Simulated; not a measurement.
# LaSi3Pt: elastic constants, part 2 of 4

Aim: for LaSi3Pt, relax the cell, tighten the relaxation for response calculations and compute the elastic constants.

DFT PBE, scalar-relativistic, plane waves, PAW. Earlier steps stand in the parts before.

## Step 3: Full relaxation

input.yaml reads:

```yaml
crystal:
  lattice:
    - [-2.1737, 2.1737, 4.8184]
    - [2.1737, -2.1737, 4.8184]
    - [2.1737, 2.1737, -4.8184]
  atoms:
    - { symbol: La, position: [0.60046875, 0.60046875, 0.0] }
    - { symbol: Si, position: [0.86429234, 0.36429234, 0.5] }
    - { symbol: Si, position: [0.36429234, 0.86429234, 0.5] }
    - { symbol: Si, position: [0.00028791, 0.00028791, 0.0] }
    - { symbol: Pt, position: [0.25075665, 0.25075665, 0.0] }
basis:
  ecutwfc: 420
kpoints:
  mp_grid: { grid: [12, 12, 12] }
hamiltonian:
  xc: pbe
scf:
  occupations: { method: gaussian, width: 0.1 }
output:
  forces: true
  stress: true
  eigenvalues: true
  write_density: true
  write_potential: true
  elf: true
  volumetric_format: npy
relax:
  adjacent_minimum: "off"
  f_tol: 0.005
  max_steps: 80
  cell: { stress_tol: 0.05 }
```

On the command line:

```
$ dft run input.yaml --threads 2 --pin off --max-ram 5120MiB --backend cpu --events-out ev --progress --plain --runs-dir out
```

What it wrote:

```text
Warning: RAYON_NUM_THREADS=2 ignored (pool sized by the plan → 2); use --threads N
Engine: dft, x86_64-unknown-linux-gnu
Pseudopotentials: kind: paw
Pseudopotential: La, paw, valence charge 11, recommended cutoff 420 eV (normal), La.paw
Pseudopotential: Si, paw, valence charge 4, recommended cutoff 420 eV (normal), Si.paw
Pseudopotential: Pt, paw, valence charge 18, recommended cutoff 420 eV (normal), Pt.paw
Functional definition: PBE
  parameter kappa = 0.804
  parameter beta = 0.06672455060314922
  exchange = pbe_x(kappa = kappa, mu = beta*pi^2/3)
  correlation = pbe_c(beta = beta)
Crystal: 5 atoms, lattice volume = 91.067 Å³
Basis set: ecut = 420 eV, 1753 PW (Γ), exchange–correlation on 80×80×80 points (8 copies of the dense FFT grid, shifted against one another)
Bands: 26, of which v1, the nominal top of the filled ones, is band 21 counted from 1 (20 counted from 0)
Symmetry: 8 space group operations
Space group: I4mm (ITA 107), of the structure as read, at distance tolerance 4.5e-5 Å
k-points: 163 of 1728 (time reversal used)
Non-local potential: La, projectors of the file, l = 0: 3, l = 1: 2, l = 2: 2, l = 3: 3
Non-local potential: Si, projectors of the file, l = 0: 2, l = 1: 2, l = 2: 2
Non-local potential: Pt, projectors of the file, l = 0: 3, l = 1: 2, l = 2: 2, l = 3: 1
PAW form: soft (Blöchl's): semilocal exchange-correlation on the pseudo side does not see the compensation charge
PAW one-centre angular grid: La, 590 points (default); XC on 64 Gauss nodes
PAW one-centre angular grid: Si, 110 points (default); XC on 64 Gauss nodes
PAW one-centre angular grid: Pt, 590 points (default); XC on 64 Gauss nodes
Initial density: superposition of atomic densities (neutral atoms: chi_scale 0, normalization atom), corrected by the library's trained network
Initial wavefunctions: pseudopotential atomic-orbital guess
Functional: x = pbe(κ = 0.804, μ = 0.2195149727645171), c = pbe(β = 0.06672455060314922)
SCF iter   1: F=—  HF=-20684.771220 eV  |F-HF|=—  |Δ(HF+E_count)|=         —  Δρ=3.70e-3  dr2=1.44e-2  ethr=1.77e-3  ⟨swp⟩=5.1  Hψ=18812  notcnv=0
preconditioner: auto → Kerker (q_TF=auto, 2.389 Å⁻¹)  [metal: Δε(μ)=0.006 eV  Ē_g=8.776 eV  σ=0.100 eV  W_gap=0.03  n_scr=14 (ndim 8)  ℏωp=21.7 eV  f_vac=0.000  D(μ)=1.40/eV (n_scr^D=10)]
SCF iter   2: F=—  HF=-20684.770707 eV  |F-HF|=—  |Δ(HF+E_count)|=   5.13e-4  Δρ=2.16e-3  dr2=4.74e-3  ethr=3.51e-5  ⟨swp⟩=2.1  Hψ=7072  notcnv=0  defer=4
SCF iter   3: F=—  HF=-20684.770344 eV  |F-HF|=—  |Δ(HF+E_count)|=   3.63e-4  Δρ=8.02e-4  dr2=9.70e-4  ethr=1.16e-5  ⟨swp⟩=2.2  Hψ=6041  notcnv=0  defer=4
SCF iter   4: F=—  HF=-20684.770188 eV  |F-HF|=—  |Δ(HF+E_count)|=   1.56e-4  Δρ=1.94e-4  dr2=4.36e-5  ethr=2.37e-6  ⟨swp⟩=2.0  Hψ=5777  notcnv=0  defer=4
SCF iter   5: F=—  HF=-20684.770186 eV  |F-HF|=—  |Δ(HF+E_count)|=   2.80e-6  Δρ=5.10e-5  dr2=2.90e-6  ethr=1.06e-7  ⟨swp⟩=2.1  Hψ=6563  notcnv=0  defer=4
SCF iter   6: F=—  HF=-20684.770186 eV  |F-HF|=—  |Δ(HF+E_count)|=   2.90e-7  Δρ=1.11e-5  dr2=1.55e-7  ethr=7.08e-9  ⟨swp⟩=2.1  Hψ=6660  notcnv=0  defer=4
SCF iter   7: F=-20684.770186 eV  HF=-20684.770186 eV  |F-HF|=5.04e-9  |Δ(HF+E_count)|=   1.33e-8  Δρ=3.06e-6  dr2=1.02e-8  ethr=2.44e-10  ⟨swp⟩=12.7  Hψ=31414  notcnv=0
SCF 1 converged in 7 iterations: F = -20684.770186 eV  dr2 = 1.02e-8
  Residual-converged pass: ⟨swp⟩=1.0  Hψ=4891  notcnv=0  max |occ|·‖R‖ = 7.0e-9 eV (tolerance 1.0e-8 eV)  dr2=1.02e-8  dr2_onsite=8.66e-10  max |Δocc| = 8.6e-11
relax step   1: F+E_penalty+E_count = -20684.77018593 eV  Δ(F+E_penalty+E_count) = +0.000e0 eV  max|allowed force component| = 1.407e-1 eV/Å  Δτ_max = 0.0000 Å  P = +2.218 GPa  Ω = 91.067 Å³  (7 SCF iters, dr2 threshold 1.00e-7 eV, accepted)
Crystal: 5 atoms, lattice volume = 93.141 Å³
Basis set: ecut = 420 eV, 1841 PW (Γ), exchange–correlation on 80×80×80 points (8 copies of the dense FFT grid, shifted against one another)
Initial density: handed on by an earlier stage of this run
Initial wavefunctions: those handed on with the density
iter 1 solved again at ethr=1.15e-4 eV; its pass at ethr=3.10e-3 eV (dr2=4.73e-2 eV) is discarded
SCF iter   1: F=—  HF=-20684.791283 eV  |F-HF|=—  |Δ(HF+E_count)|=         —  Δρ=4.33e-3  dr2=4.89e-2  ethr=1.15e-4  ⟨swp⟩=1.0  Hψ=26129  notcnv=0
preconditioner: auto → Kerker (q_TF=auto, 2.380 Å⁻¹)  [metal: Δε(μ)=0.016 eV  Ē_g=8.681 eV  σ=0.100 eV  W_gap=0.09  n_scr=14 (ndim 8)  ℏωp=21.4 eV  f_vac=0.000  D(μ)=1.51/eV (n_scr^D=10)]
SCF iter   2: F=—  HF=-20684.783100 eV  |F-HF|=—  |Δ(HF+E_count)|=   8.18e-3  Δρ=1.61e-3  dr2=6.52e-3  ethr=1.15e-4  ⟨swp⟩=2.0  Hψ=6405  notcnv=0
SCF iter   3: F=—  HF=-20684.781890 eV  |F-HF|=—  |Δ(HF+E_count)|=   1.21e-3  Δρ=8.34e-4  dr2=2.17e-3  ethr=1.59e-5  ⟨swp⟩=2.0  Hψ=4742  notcnv=0
SCF iter   4: F=—  HF=-20684.781312 eV  |F-HF|=—  |Δ(HF+E_count)|=   5.78e-4  Δρ=1.75e-4  dr2=3.04e-5  ethr=5.28e-6  ⟨swp⟩=2.2  Hψ=6259  notcnv=0
SCF iter   5: F=—  HF=-20684.781311 eV  |F-HF|=—  |Δ(HF+E_count)|=   1.09e-6  Δρ=4.16e-5  dr2=3.06e-6  ethr=7.40e-8  ⟨swp⟩=2.5  Hψ=7251  notcnv=0
SCF iter   6: F=-20684.781310 eV  HF=-20684.781310 eV  |F-HF|=1.23e-8  |Δ(HF+E_count)|=   4.14e-7  Δρ=8.26e-6  dr2=6.79e-8  ethr=1.22e-9  ⟨swp⟩=12.3  Hψ=39415  notcnv=0
SCF 2 converged in 6 iterations: F = -20684.781310 eV  dr2 = 6.79e-8
  Residual-converged pass: ⟨swp⟩=1.1  Hψ=4899  notcnv=0  max |occ|·‖R‖ = 7.1e-9 eV (tolerance 1.0e-8 eV)  dr2=6.79e-8  dr2_onsite=5.48e-9  max |Δocc| = 1.2e-10
relax step   2: F+E_penalty+E_count = -20684.78131042 eV  Δ(F+E_penalty+E_count) = -1.112e-2 eV  max|allowed force component| = 8.315e-2 eV/Å  Δτ_max = 0.0230 Å  P = -0.605 GPa  Ω = 93.141 Å³  energy of the carried Pulay correction = -3.973e-4 eV  (6 SCF iters, dr2 threshold 5.00e-7 eV, accepted)
Crystal: 5 atoms, lattice volume = 92.767 Å³
Basis set: ecut = 420 eV, 1825 PW (Γ), exchange–correlation on 80×80×80 points (8 copies of the dense FFT grid, shifted against one another)
iter 1 solved again at ethr=6.91e-6 eV; its pass at ethr=3.10e-3 eV (dr2=2.83e-3 eV) is discarded
SCF iter   1: F=—  HF=-20684.783376 eV  |F-HF|=—  |Δ(HF+E_count)|=         —  Δρ=1.10e-3  dr2=3.12e-3  ethr=6.91e-6  ⟨swp⟩=2.7  Hψ=25108  notcnv=0
preconditioner: auto → Kerker (q_TF=auto, 2.381 Å⁻¹)  [metal: Δε(μ)=0.014 eV  Ē_g=8.641 eV  σ=0.100 eV  W_gap=0.08  n_scr=14 (ndim 8)  ℏωp=21.5 eV  f_vac=0.000  D(μ)=1.34/eV (n_scr^D=10)]
SCF iter   2: F=—  HF=-20684.782873 eV  |F-HF|=—  |Δ(HF+E_count)|=   5.03e-4  Δρ=5.05e-4  dr2=6.63e-4  ethr=6.91e-6  ⟨swp⟩=2.0  Hψ=5464  notcnv=0
SCF iter   3: F=—  HF=-20684.782724 eV  |F-HF|=—  |Δ(HF+E_count)|=   1.49e-4  Δρ=2.39e-4  dr2=2.02e-4  ethr=1.62e-6  ⟨swp⟩=2.4  Hψ=6269  notcnv=0
SCF iter   4: F=—  HF=-20684.782673 eV  |F-HF|=—  |Δ(HF+E_count)|=   5.13e-5  Δρ=5.91e-5  dr2=3.67e-6  ethr=4.93e-7  ⟨swp⟩=2.0  Hψ=6653  notcnv=0
SCF iter   5: F=-20684.782673 eV  HF=-20684.782673 eV  |F-HF|=4.55e-8  |Δ(HF+E_count)|=  9.06e-10  Δρ=1.21e-5  dr2=1.53e-7  ethr=1.22e-9  ⟨swp⟩=11.5  Hψ=38221  notcnv=0
SCF 3 converged in 5 iterations: F = -20684.782673 eV  dr2 = 1.53e-7
  Residual-converged pass: ⟨swp⟩=1.0  Hψ=4897  notcnv=0  max |occ|·‖R‖ = 7.1e-9 eV (tolerance 1.0e-8 eV)  dr2=1.53e-7  dr2_onsite=6.75e-9  max |Δocc| = 1.9e-10
relax step   3: F+E_penalty+E_count = -20684.78267281 eV  Δ(F+E_penalty+E_count) = -1.362e-3 eV  max|allowed force component| = 2.600e-2 eV/Å  Δτ_max = 0.0109 Å  P = -0.081 GPa  Ω = 92.767 Å³  energy of the carried Pulay correction = -3.262e-4 eV  (5 SCF iters, dr2 threshold 5.00e-7 eV, accepted)
Crystal: 5 atoms, lattice volume = 92.671 Å³
iter 1 solved again at ethr=7.71e-7 eV; its pass at ethr=3.10e-3 eV (dr2=3.16e-4 eV) is discarded
SCF iter   1: F=—  HF=-20684.782612 eV  |F-HF|=—  |Δ(HF+E_count)|=         —  Δρ=4.36e-4  dr2=3.32e-4  ethr=7.71e-7  ⟨swp⟩=2.1  Hψ=22856  notcnv=0
preconditioner: auto → Kerker (q_TF=auto, 2.382 Å⁻¹)  [metal: Δε(μ)=0.022 eV  Ē_g=8.655 eV  σ=0.100 eV  W_gap=0.13  n_scr=14 (ndim 8)  ℏωp=21.5 eV  f_vac=0.000  D(μ)=1.41/eV (n_scr^D=10)]
SCF iter   2: F=—  HF=-20684.782554 eV  |F-HF|=—  |Δ(HF+E_count)|=   5.78e-5  Δρ=2.32e-4  dr2=1.15e-4  ethr=7.71e-7  ⟨swp⟩=2.3  Hψ=6209  notcnv=0
SCF iter   3: F=—  HF=-20684.782524 eV  |F-HF|=—  |Δ(HF+E_count)|=   3.03e-5  Δρ=8.74e-5  dr2=1.55e-5  ethr=2.82e-7  ⟨swp⟩=2.2  Hψ=6220  notcnv=0
SCF iter   4: F=—  HF=-20684.782524 eV  |F-HF|=—  |Δ(HF+E_count)|=   4.24e-7  Δρ=2.54e-5  dr2=8.62e-7  ethr=3.78e-8  ⟨swp⟩=2.0  Hψ=6517  notcnv=0
SCF iter   5: F=-20684.782524 eV  HF=-20684.782524 eV  |F-HF|=4.42e-9  |Δ(HF+E_count)|=   1.18e-7  Δρ=5.99e-6  dr2=3.21e-8  ethr=1.39e-10  ⟨swp⟩=8.0  Hψ=32277  notcnv=0
SCF 4 converged in 5 iterations: F = -20684.782524 eV  dr2 = 3.21e-8
relax step   4: F+E_penalty+E_count = -20684.78252362 eV  Δ(F+E_penalty+E_count) = +1.492e-4 eV  max|allowed force component| = 5.423e-2 eV/Å  Δτ_max = 0.0049 Å  P = +0.082 GPa  Ω = 92.671 Å³  energy of the carried Pulay correction = -3.081e-4 eV  (5 SCF iters, dr2 threshold 5.68e-8 eV, rejected (line search))
Crystal: 5 atoms, lattice volume = 92.700 Å³
iter 1 solved again at ethr=4.17e-7 eV; its pass at ethr=3.10e-3 eV (dr2=1.71e-4 eV) is discarded
SCF iter   1: F=—  HF=-20684.782838 eV  |F-HF|=—  |Δ(HF+E_count)|=         —  Δρ=3.85e-4  dr2=1.73e-4  ethr=4.17e-7  ⟨swp⟩=2.5  Hψ=23903  notcnv=0
preconditioner: auto → Kerker (q_TF=auto, 2.381 Å⁻¹)  [metal: Δε(μ)=0.014 eV  Ē_g=8.655 eV  σ=0.100 eV  W_gap=0.08  n_scr=14 (ndim 8)  ℏωp=21.5 eV  f_vac=0.000  D(μ)=1.38/eV (n_scr^D=10)]
SCF iter   2: F=—  HF=-20684.782809 eV  |F-HF|=—  |Δ(HF+E_count)|=   2.96e-5  Δρ=2.09e-4  dr2=6.04e-5  ethr=4.17e-7  ⟨swp⟩=2.3  Hψ=6200  notcnv=0
SCF iter   3: F=—  HF=-20684.782792 eV  |F-HF|=—  |Δ(HF+E_count)|=   1.69e-5  Δρ=6.44e-5  dr2=6.44e-6  ethr=1.47e-7  ⟨swp⟩=2.0  Hψ=6017  notcnv=0
SCF iter   4: F=—  HF=-20684.782785 eV  |F-HF|=—  |Δ(HF+E_count)|=   6.71e-6  Δρ=1.88e-5  dr2=6.58e-7  ethr=1.57e-8  ⟨swp⟩=2.0  Hψ=6223  notcnv=0
SCF iter   5: F=—  HF=-20684.782790 eV  |F-HF|=—  |Δ(HF+E_count)|=   5.14e-6  Δρ=4.69e-6  dr2=2.25e-8  ethr=1.61e-9  ⟨swp⟩=2.2  Hψ=6820  notcnv=0
SCF iter   6: F=—  HF=-20684.782790 eV  |F-HF|=—  |Δ(HF+E_count)|=  4.80e-10  Δρ=9.32e-7  dr2=1.02e-9  ethr=5.48e-11  ⟨swp⟩=2.2  Hψ=7083  notcnv=0
SCF iter   7: F=—  HF=-20684.782790 eV  |F-HF|=—  |Δ(HF+E_count)|=  6.18e-11  Δρ=2.65e-7  dr2=6.42e-11  ethr=2.49e-12  ⟨swp⟩=2.0  Hψ=7160  notcnv=0
SCF iter   8: F=-20684.782790 eV  HF=-20684.782790 eV  |F-HF|=1.09e-11  |Δ(HF+E_count)|=  7.28e-12  Δρ=6.53e-8  dr2=4.34e-12  ethr=1.00e-12  ⟨swp⟩=6.1  Hψ=20283  notcnv=0
SCF 5 converged in 8 iterations: F = -20684.782790 eV  dr2 = 4.34e-12
relax step   5: F+E_penalty+E_count = -20684.78279030 eV  Δ(F+E_penalty+E_count) = -1.175e-4 eV  max|allowed force component| = 4.004e-3 eV/Å  Δτ_max = 0.0021 Å  P = -0.001 GPa  Ω = 92.700 Å³  energy of the carried Pulay correction = -3.135e-4 eV  (8 SCF iters, accepted)
Initial wavefunctions: pseudopotential atomic-orbital guess (no wavefunctions were taken with the density)
iter 1 solved again at ethr=1.85e-7 eV; its pass at ethr=3.10e-3 eV (dr2=7.57e-5 eV) is discarded
SCF iter   1: F=—  HF=-20684.783095 eV  |F-HF|=—  |Δ(HF+E_count)|=         —  Δρ=4.42e-5  dr2=1.19e-7  ethr=1.85e-7  ⟨swp⟩=3.5  Hψ=31532  notcnv=0
preconditioner: auto → Kerker (q_TF=auto, 2.381 Å⁻¹)  [metal: Δε(μ)=0.013 eV  Ē_g=8.654 eV  σ=0.100 eV  W_gap=0.08  n_scr=14 (ndim 8)  ℏωp=21.5 eV  f_vac=0.000  D(μ)=1.39/eV (n_scr^D=10)]
SCF iter   2: F=—  HF=-20684.783106 eV  |F-HF|=—  |Δ(HF+E_count)|=   1.07e-5  Δρ=2.25e-5  dr2=2.95e-8  ethr=2.90e-10  ⟨swp⟩=2.2  Hψ=7535  notcnv=0
SCF iter   3: F=—  HF=-20684.783108 eV  |F-HF|=—  |Δ(HF+E_count)|=   1.51e-6  Δρ=1.36e-6  dr2=9.14e-10  ethr=7.19e-11  ⟨swp⟩=2.1  Hψ=6893  notcnv=0
SCF iter   4: F=-20684.783108 eV  HF=-20684.783108 eV  |F-HF|=4.73e-11  |Δ(HF+E_count)|=   3.42e-9  Δρ=3.01e-7  dr2=2.59e-11  ethr=1.00e-12  ⟨swp⟩=5.2  Hψ=23622  notcnv=0
SCF 6 converged in 4 iterations: F = -20684.783108 eV  dr2 = 2.59e-11
relax step   6: F+E_penalty+E_count = -20684.78310770 eV  Δ(F+E_penalty+E_count) = -3.174e-4 eV  max|allowed force component| = 3.929e-3 eV/Å  Δτ_max = 0.0000 Å  P = +0.000 GPa  Ω = 92.700 Å³  stress off target by 1.14e-2 GPa  SCF on the basis re-selected at this cell (its energy is not comparable with the rows above)  (4 SCF iters)
basis re-selected at this cell: Δ(F+E_penalty+E_count) = -3.174e-4 eV, ΔP = +0.001 GPa vs the last step (what re-selecting the basis moved, of the pressure what is left beyond the Pulay correction that the steps carried, after the strain that the cell walked since its last selection, with what the two solves' SCF thresholds leave and, on support functions, any second-order correction that the steps lacked; it is no measure of the basis error at this ecutwfc). This SCF's stress stands 1.14e-2 GPa from its target on what of the cell is left free (relax.cell.stress_tol is 5.00e-2 GPa) and its largest allowed force component is 3.93e-3 eV/Å (relax.f_tol is 5.00e-3 eV/Å): within both
SCF converged after 4 iterations
Free energy (F): -20684.783108 eV
Harris-Foulkes:  -20684.783108 eV  (|F-HF|=4.73e-11)
Internal energy: -20684.776169 eV  (E = F + TS)
E sigma→0 (E₀):  -20684.779638 eV
Entropy (-TS):   -0.006939 eV (-1.388 meV/atom)
Fermi energy:    13.310392 eV
--- Per-component energies (eV) ---
  E_band       = -259.256504
  E_kinetic    = 954.652498
  E_local      = -3013.798235  (includes V_loc(G=0)·N_el)
  E_nonlocal   = 369.344782
  E_hartree    = 1193.140638
  E_xc         = -570.779628
  E_vxc        = -596.246428  (∫ρ·V_xc dr)
  E_paw        = -16408.295630  (= ΣΔE_a)
  E_vpaw       = -359.490470  (= ΣTr[D̂ρ^β])
  E_aug_tail   = 0.000229  (compensation charges beyond the density's cutoff)
  E_ewald      = -3209.040824
  E_smearing   = -0.006939  (= −TS)
  E_closure    = 0.000000  (closes the sum)
  Σ components = -20684.783108   (vs F -20684.783108, Δ=0.00e0)
--- Forces (eV/Å), atoms counted from 1 ---
  atom   1  La     0.00000000     0.00000000     0.00163578
  atom   2  Si    -0.00000000     0.00000000     0.00051823
  atom   3  Si     0.00000000    -0.00000000     0.00051823
  atom   4  Si    -0.00000000     0.00000000    -0.00392907
  atom   5  Pt     0.00000000    -0.00000000     0.00125687
  max |Σ_I F_I| component: 4.52e-8 eV/Å
--- Stress (GPa, compression-positive) ---
       -0.005178      -0.000000      -0.000000
       -0.000000      -0.005178      -0.000000
       -0.000000       0.000000       0.011360
  P = ⅓ Tr σ = 0.0003 GPa (0.003 kbar)
--- Band table (eV; the first three rows and the last of 163) ---
  k-point 0: bands = ["-86.0454", "-40.2721", "-40.2641", "-40.2641", "-19.3540", "-3.3042", "-3.0680", "-3.0680", "1.3394", "6.1542", "6.4985", "7.5232", "7.5232", "8.9942", "9.0785", "9.5773", "9.8036", "10.7097", "10.7097", "13.0900", "13.0900", "13.8340", "14.0535", "15.1601", "15.2321", "15.2321"]
  k-point 1: bands = ["-86.0454", "-40.2721", "-40.2642", "-40.2642", "-19.3523", "-3.2999", "-3.0970", "-3.0837", "1.4709", "5.9572", "6.4492", "7.4194", "7.5905", "9.0299", "9.1389", "9.7230", "9.7355", "10.8839", "10.9312", "12.3172", "12.7513", "14.0048", "14.4120", "15.1961", "15.2145", "15.2297"]
  k-point 2: bands = ["-86.0454", "-40.2721", "-40.2643", "-40.2643", "-19.3476", "-3.2901", "-3.1649", "-3.1262", "1.8358", "5.5340", "6.2798", "7.3484", "7.7694", "8.8618", "9.1934", "9.6747", "9.9399", "10.9222", "11.3323", "11.7319", "12.4426", "14.1659", "14.8915", "15.1037", "15.1760", "15.2262"]
  k-point 162: bands = ["-86.0454", "-40.2721", "-40.2641", "-40.2641", "-19.3516", "-3.4945", "-3.0762", "-3.0762", "2.3672", "4.9853", "5.8790", "7.9150", "7.9150", "8.0162", "9.1352", "10.0663", "10.0663", "10.4460", "12.2721", "13.7730", "13.7730", "14.6470", "14.7333", "14.9340", "15.0166", "15.2835"]
--- Relaxed structure (5 steps of the walk, 4 accepted, 1 SCFs on fresh bases) ---
  F+E_penalty+E_count = -20684.78310770 eV   max|allowed force component| = 3.929e-3 eV/Å   (the final SCF, on the basis selected at the relaxed cell)
  cell:  # Å, volume = 92.6998 Å³
    - [-2.18939731298221, 2.18939731298221, 4.83470171896083]
    - [2.18939731298221, -2.18939731298221, 4.83470171896083]
    - [2.18939731298221, 2.18939731298221, -4.83470171896083]
  atoms:
    - { symbol: La, position: [0.6019500734291012, 0.6019500734291012, 2.305362009851717e-18] }
    - { symbol: Si, position: [0.8638413386131256, 0.3638413386131256, 0.5] }
    - { symbol: Si, position: [0.3638413386131256, 0.8638413386131256, 0.5] }
    - { symbol: Si, position: [-0.001021448258938048, -0.0010214482589380486, -5.66739676785997e-19] }
    - { symbol: Pt, position: [0.2514866876035858, 0.2514866876035858, 1.0110236561140845e-18] }
```

It took 99 s on 2 threads of Intel Xeon Platinum 8488C (Sapphire Rapids), shared host; peak memory 0.7 GiB.

The steps of the relaxation:

| step | energy from step 1 (eV/cell) | largest force component (eV/Å) | pressure (GPa) | volume (Å³) |
| --- | --- | --- | --- | --- |
| 1 | 0.0000 | 0.1407 | 2.22 | 91.07 |
| 2 | -0.0111 | 0.0831 | -0.60 | 93.14 |
| 3 | -0.0125 | 0.0260 | -0.08 | 92.77 |
| 4 | -0.0123 | 0.0542 | 0.08 | 92.67 |
| 5 | -0.0126 | 0.0040 | 0.00 | 92.70 |
| 6 | -0.0129 | 0.0039 | 0.00 | 92.70 |

Step 1 is the start. Step 6 repeats the geometry before it on a plane-wave basis chosen anew for that cell, so its energy need not be comparable with the rows above. Step 4 was tried and not accepted.

Lengths and angles in the start's conventional setting:

|  | before | after | change |
| --- | --- | --- | --- |
| a (Å) | 4.347 | 4.379 | +0.7 % |
| b (Å) | 4.347 | 4.379 | +0.7 % |
| c (Å) | 9.637 | 9.669 | +0.3 % |
| volume (Å³/atom) | 18.21 | 18.54 | +1.8 % |
| shortest distance (Å) | 2.414 | 2.442 | +1.2 % |
| space group (0.01 Å) | I4mm | I4mm | same |

Forces and stress were held to the start's 8 operations: a distortion of lower symmetry was not tested.

The maps below are laid out on this run's own conventional cell (a, b, c = 4.379, 4.379, 9.669 Å).

Density in a lattice plane of the grid's cell (edges 4.38 and 9.67 Å, at 0.000 of the third edge), which holds La and Si and Pt.

Values in e/Å³, 12 rows by 6 columns:
```
 0.36  0.37  0.44  0.30  0.44  0.37
 0.12  0.15  0.32  0.13  0.32  0.15
 0.15  0.11  0.18  0.28  0.18  0.11
 1.68  0.88  0.10  0.08  0.10  0.88
 1.41  1.45  0.14  0.06  0.14  1.45
 0.83  0.35  0.16  0.21  0.16  0.35
 0.19  0.19  0.34  0.30  0.34  0.19
 2.24  0.72  0.49  0.13  0.49  0.71
11.81  3.14  0.34  0.28  0.34  3.14
 1.99  0.57  0.13  0.08  0.13  0.57
 0.51  0.32  0.11  0.06  0.11  0.32
 0.05  0.38  0.25  0.21  0.25  0.38
```
Columns run along the first of these edges and rows up along the second, over one cell in 6 and 12 even steps from the bottom left corner. Atoms in the plane (fractional): La at (0.00, 0.60), Si at (0.50, 0.86), Si at (0.50, 0.36), Si at (0.00, 1.00), Pt at (0.00, 0.25).

ELF in the same plane.

Ten even steps from ' ' (0.00) to '@' (0.82):
```
--**@@@@@@@@@@@@@@**
####%%@@**==**@@%%##
====++**--**--**++==
....--**********--..
......==##%%##==....
@@%%--..--==--..--%%
++@@@@::  ..  ::@@@@
  ++@@--      --@@++
**@@@@::..--..::@@@@
@@##--::**%%**::::##
::..::++%%@@%%++::..
====++##======##++==
==--++%%==**==%%++--
##**==##%%**%%##==**
%%##==++%%%%%%++==##
##**--==========--**
==--==--::..::--==--
%%%%**==..  ..==**%%
++**%%**------**%%**
**--%%%%%%%%%%%%%%--
```
Columns run along the first of these edges and rows up along the second, over one cell in 10 and 20 even steps from the bottom left corner. Atoms in the plane (fractional): La at (0.00, 0.60), Si at (0.50, 0.86), Si at (0.50, 0.36), Si at (0.00, 1.00), Pt at (0.00, 0.25).

Both are smooth fields of the valence electrons: close to the nuclei they are not physical.

The highest ELF values outside the cores: 0.84 on the Si–Si line, 0.9 Å from Si; 0.79 on the Si–Pt line, 0.9 Å from Si.

(Part 2 of 4 ends here.)
